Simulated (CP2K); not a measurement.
# C2H7NSi2 (SMILES CC1=N[SiH2][SiH2]1), step by step, part 2 of 4

CP2K 2026.2. The steps go on from the part before.

### 3 The doublet anion: energy and gradient at AM1 (run 2)

Input file calc.inp:

```
&global
    project_name calc
    run_type ENERGY_FORCE
    print_level MEDIUM
&end global

&force_eval
    method QS
    &dft
        charge -1
        multiplicity 2
        uks T
        &qs
            method AM1
            eps_default 1.0E-10
            &se
                &coulomb
                    cutoff [angstrom] 50
                    rc_range [angstrom] 0
                &end coulomb
                &exchange
                    cutoff [angstrom] 50
                    rc_range [angstrom] 0
                &end exchange
            &end se
        &end qs
        # isolated system
        &poisson
            periodic NONE
            poisson_solver ANALYTIC
        &end poisson
        &scf
            scf_guess ATOMIC
            eps_scf 1.0E-07
            max_scf 150
            &diagonalization
                algorithm STANDARD
            &end diagonalization
            &mixing
                method DIRECT_P_MIXING
                alpha 0.4
            &end mixing
        &end scf
        # extra output
        &print
            &moments
                periodic F
                reference COM
                max_moment 1
            &end moments
            &mo ON
                energies T
                occupation_numbers T
                ndigits 6
                &each
                    qs_scf 0
                &end each
                add_last NUMERIC
            &end mo
            &hirshfeld OFF
            &end hirshfeld
        &end print
    &end dft
    # atoms, cell and kinds
    &subsys
        # vacuum box
        &cell
            abc 17.1 16.7 16.5
            periodic NONE
        &end cell
        &coord
            C      6.996875     7.010710     9.396267
            C      7.943961     7.791614     8.568630
            N      8.813104     8.631824     8.974499
            Si     9.672750     9.257837     7.560519
            Si     7.995510     7.622447     6.680634
            H      7.337568     5.944808     9.436538
            H      6.927588     7.395532    10.444807
            H      5.980193     7.047868     8.931806
            H      9.464754    10.672750     7.265424
            H     11.084663     8.897680     7.465661
            H      6.810047     8.111280     5.982141
            H      8.450886     6.326350     6.185174
        &end coord
        &topology
            &center_coordinates
            &end center_coordinates
        &end topology
    &end subsys
    # extra output
    &print
        &forces ON
        &end forces
    &end print
&end force_eval
```

On the command line:

```
$ OMP_NUM_THREADS=1 cp2k.psmp -i calc.inp > calc.out 2>&1
```

What it wrote (excerpt; [...] marks lines left out):

```text
CP2K| version string:                                       CP2K version 2026.2
[...]
 GLOBAL| Method name                                                        CP2K
[...]
 GLOBAL| Run type                                                   ENERGY_FORCE
[...]
                             - Atoms:                                         12
[...]
                             - Spherical basis functions:                     27
[...]
 Number of electrons:                                                         15
[...]
  *** SCF run converged in    29 steps ***
  Core-core repulsion energy [eV]:                           1862.48068879796347
  Core Hamiltonian energy [eV]:                             -1124.47244148059235
  Two-electron integral energy [eV]:                        -2930.65666713421160
  Electronic energy [eV]:                                   -2589.80077504769815
  Total energy [eV]:                                         -727.32008624973457
  Atomic reference energy [eV]:                               726.75489419621636
  Heat of formation [kcal/mol]:                               -13.03363941701868
[...]
 ENERGY| Total FORCE_EVAL ( QS ) energy [hartree]            -26.728522521448262
[...]
```

Run time: 0.57 s. Hardware: 1 thread of Arm Neoverse N1, shared host; peak memory 0.14 GiB.

(Continued in part 3 of 4.)
